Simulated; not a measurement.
# BiTeBr: the cost of one run

Computed with an electronic-structure code (DFT PBE, scalar-relativistic, plane waves, PAW, unless a step's input says otherwise).

1 further run of the same task is left out (set aside as unsound or not needed).

## Step 1: The structure to begin with

Symmetry: P3m1, No. 156, trigonal system. Conventional cell: a = 4.346 Å, b = 4.346 Å, c = 7.218 Å, α = 90.00°, β = 90.00°, γ = 120.00°. Bi (site symmetry 3m) has 3 Te at 3.05 Å and 3 Br at 3.12 Å as nearest neighbours. Te (site symmetry 3m) has 3 Bi at 3.05 Å as nearest neighbours. Br (site symmetry 3m) is surrounded by 3 Bi at 3.12 Å.

As a file:

```
CELL_PARAMETERS angstrom
4.34629 0.00000 0.00000
-2.17315 3.76400 0.00000
0.00000 0.00000 7.21784
ATOMIC_POSITIONS crystal
Bi 0.00000 0.00000 0.00503
Te 0.33333 0.66667 0.24635
Br 0.66667 0.33333 0.74862
```

It goes back to an entry of the Materials Project.

This cell was relaxed beforehand with the same method: volume 39.36 Å³/atom, gap on the mesh 1.37 eV.

## Step 2: Plan of the line

Atoms count from 1 in the order of the input.

The energy is mapped over a free internal coordinate and the cell.

First coordinate, shift of Te2 along [0 0 1], its symmetry partners moved as symmetry demands (measured in the relaxed cell): 5 values from −0.367 Å. Second coordinate, volume per atom at fixed shape: 5 values from 36.21 to 42.51 Å³.

Nothing else is relaxed (all other coordinates fixed). Energies count from the relaxed crystal. Points are written as (first, second).

## Step 3: The run at (−0.183 Å, 36.21 Å³)

Input file input.yaml:

```yaml
crystal:
  lattice:
    - [4.2271496311, 0.0, 0.0]
    - [-2.1135748156, 3.6608189661, 0.0]
    - [0.0, 0.0, 7.0199803949]
  atoms:
    - { symbol: Bi, position: [0.0, 0.0, 0.0050287113] }
    - { symbol: Te, position: [0.3333333333, 0.6666666667, 0.2209307406] }
    - { symbol: Br, position: [0.6666666667, 0.3333333333, 0.7486174209] }
basis:
  ecutwfc: 420
kpoints:
  mp_grid: { grid: [9, 9, 4] }
hamiltonian:
  xc: pbe
  pseudopotentials: { kind: paw }
scf:
  occupations: { method: gaussian, width: 0.05 }
output:
  forces: true
  stress: true
  eigenvalues: true
```

On the command line:

```console
> dft run input.yaml --threads 1 --pin off --max-ram 2048MiB --backend cpu --events-out ev --progress --plain --runs-dir out
```

Q: Estimate wall time and peak memory on 1 thread of Arm Neoverse N1, shared host.

About 21 s, with a peak of 0.37 GiB.
